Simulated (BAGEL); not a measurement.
# GeHClF2 (SMILES [F][GeH]([F])[Cl]): HF/3-21G (density fitting with qzvpp-jkfit)

What is the energy change on altering one bond length of GeHClF2 at HF/3-21G (density fitting with qzvpp-jkfit)? 

The results are computed with BAGEL 1.2.2.

3 further runs of the same task are left out: 3 that didn't finish.

**1. The structure to begin with**

The species is GeHClF2 (5 atoms), meant as a singlet with charge 0. As SMILES, `[F][GeH]([F])[Cl]`. The shape is that of a PBE0-D4/def2-TZVP optimisation.

Bond lengths: F1–Ge2 1.713 Å, Ge2–F3 1.713 Å, Ge2–Cl4 2.109 Å, Ge2–H5 1.520 Å. Angles: F1–Ge2–F3 105.2°, F1–Ge2–Cl4 107.8°, F3–Ge2–Cl4 107.8°, F1–Ge2–H5 110.6°, F3–Ge2–H5 110.6°, Cl4–Ge2–H5 114.3°.

**2. A single-point energy at HF/3-21G (density fitting with qzvpp-jkfit)**

job.json

```json
{ "bagel" : [

{
  "title" : "molecule",
  "basis" : "3-21g",
  "df_basis" : "qzvpp-jkfit",
  "angstrom" : true,
  "geometry" : [
    { "atom" : "F", "xyz" : [    1.537600,    0.699700,   -0.229900 ] },
    { "atom" : "Ge", "xyz" : [    0.016700,   -0.011800,    0.110900 ] },
    { "atom" : "F", "xyz" : [   -1.125600,    1.248800,   -0.092800 ] },
    { "atom" : "Cl", "xyz" : [   -0.360000,   -1.470300,   -1.365500 ] },
    { "atom" : "H", "xyz" : [   -0.018800,   -0.539900,    1.536000 ] }
  ]
},
{
  "title" : "hf"
},
{
  "title" : "print",
  "file" : "orbitals.molden",
  "orbitals" : true
}

]}
```

Command:

```bash
$ BAGEL_NUM_THREADS=1 BAGEL job.json > job.out
```

The log of the run:

```text
* using 1 threads per process

  ===============================================================
  ===============================================================

  *** Geometry ***

  { "atom" : "F", "xyz" : [      2.905643,      1.322241,     -0.434448 ] },
  { "atom" : "Ge", "xyz" : [      0.031558,     -0.022299,      0.209571 ] },
  { "atom" : "F", "xyz" : [     -2.127076,      2.359890,     -0.175367 ] },
  { "atom" : "Cl", "xyz" : [     -0.680301,     -2.778464,     -2.580421 ] },
  { "atom" : "H", "xyz" : [     -0.035527,     -1.020263,      2.902619 ] },

  Number of auxiliary basis functions:      566

  Since a DF basis is specified, we compute 2- and 3-index integrals:
    o Being stored without compression. Storage requirement is 0.014 GB

  Number of basis functions:       55
  Number of electrons      :       68

    * METHOD: MOLECULE                             0.25

  *** RHF ***

  === Nuclear Repulsion ===
   400.0452952271

      * DIIS with orbital gradients will be used.

  === RHF iteration (3-21g) ===
      0      -2720.97813386          0.02555389           0.09
      1      -2721.11362752          0.01551696           0.09
      2      -2721.16580039          0.00095692           0.09
      3      -2721.16643330          0.00029425           0.09
      4      -2721.16649953          0.00009096           0.09
      5      -2721.16650620          0.00001711           0.09
      6      -2721.16650644          0.00000245           0.07
      7      -2721.16650645          0.00000056           0.06
      8      -2721.16650645          0.00000026           0.06
      9      -2721.16650645          0.00000006           0.09
     10      -2721.16650645          0.00000001           0.09
     11      -2721.16650645          0.00000000           0.09
    * SCF iteration converged.

    * Permanent dipole moment:
           (    0.025845,     0.388250,    -1.053991) a.u.

    * METHOD: HF                                   1.17

    * METHOD: PRINT                                0.01

  ===============================================================
```

It took 1.6 s on 1 thread of Arm Neoverse V2, shared host; peak memory 0.1 GiB.

**3. The distorted shape**

hf.json

```json
{ "bagel": [

{
  "title": "molecule",
  "basis": "3-21g",
  "df_basis": "qzvpp-jkfit",
  "angstrom": "true",
  "geometry": [
    { "atom": "F", "xyz": [    2.298049,    1.055450,   -0.400300 ] },
    { "atom": "Ge", "xyz": [    0.016700,   -0.011800,    0.110900 ] },
    { "atom": "F", "xyz": [   -1.125600,    1.248800,   -0.092800 ] },
    { "atom": "Cl", "xyz": [   -0.360000,   -1.470300,   -1.365500 ] },
    { "atom": "H", "xyz": [   -0.018800,   -0.539900,    1.536000 ] }
  ]
},
{
  "title": "hf"
},
{
  "title": "print",
  "file": "orbitals.molden",
  "orbitals": "true"
}

]}
```

Command:

```bash
$ BAGEL_NUM_THREADS=1 BAGEL hf.json > hf.out
```

The log of the run:

```text
* using 1 threads per process

  ===============================================================
  ===============================================================

  *** Geometry ***

  { "atom" : "F", "xyz" : [      4.342683,      1.994511,     -0.756457 ] },
  { "atom" : "Ge", "xyz" : [      0.031558,     -0.022299,      0.209571 ] },
  { "atom" : "F", "xyz" : [     -2.127076,      2.359890,     -0.175367 ] },
  { "atom" : "Cl", "xyz" : [     -0.680301,     -2.778464,     -2.580421 ] },
  { "atom" : "H", "xyz" : [     -0.035527,     -1.020263,      2.902619 ] },

  Number of auxiliary basis functions:      566

  Since a DF basis is specified, we compute 2- and 3-index integrals:
    o Being stored without compression. Storage requirement is 0.014 GB

  Number of basis functions:       55
  Number of electrons      :       68

    * METHOD: MOLECULE                             0.25

  *** RHF ***

  === Nuclear Repulsion ===
   361.9277387246

      * DIIS with orbital gradients will be used.

  === RHF iteration (3-21g) ===
      0      -2720.69319961          0.02912054           0.06
      1      -2720.78776973          0.02766469           0.06
      2      -2720.98828179          0.00348957           0.09
      3      -2720.99284474          0.00134831           0.09
      4      -2720.99379456          0.00040363           0.09
      5      -2720.99396713          0.00010226           0.09
      6      -2720.99397645          0.00003615           0.09
      7      -2720.99397775          0.00001415           0.09
      8      -2720.99397787          0.00000820           0.09
      9      -2720.99397789          0.00000281           0.09
     10      -2720.99397790          0.00000161           0.09
     11      -2720.99397791          0.00000096           0.09
     12      -2720.99397791          0.00000041           0.08
     13      -2720.99397791          0.00000019           0.06
     14      -2720.99397791          0.00000007           0.06
     15      -2720.99397791          0.00000004           0.07
     16      -2720.99397791          0.00000001           0.09
     17      -2720.99397791          0.00000001           0.09
    * SCF iteration converged.

    * Permanent dipole moment:
           (    1.011745,     0.906003,    -1.191413) a.u.

    * METHOD: HF                                   1.61

    * METHOD: PRINT                                0.01

  ===============================================================
```

Wall time 2 s (1 thread of Arm Neoverse V2, shared host); peak memory 0.1 GiB.

**4. Summary of results**

At HF/3-21G (density fitting with qzvpp-jkfit):

| quantity | value |
| --- | --- |
| first shape: total energy | -2721.16651 Eh |
| first shape: dipole moment | 2.86 D |
| first shape: HOMO energy | -13.55 eV |
| first shape: LUMO energy | 3.14 eV |
| first shape: HOMO–LUMO gap | 16.69 eV |
| distorted shape: total energy | -2720.99398 Eh |
| distorted shape: dipole moment | 4.59 D |
| distorted shape: HOMO energy | -11.86 eV |
| distorted shape: LUMO energy | -0.41 eV |
| distorted shape: HOMO–LUMO gap | 11.45 eV |
| energy change with the F1–Ge2 bond stretched from 1.713 to 2.570 Å | 4.695 eV |

In words: With the F1–Ge2 bond stretched from 1.713 to 2.570 Å the energy rises by 4.69 eV (108 kcal/mol). The first shape isn't relaxed at this level, so the change isn't measured from a minimum.
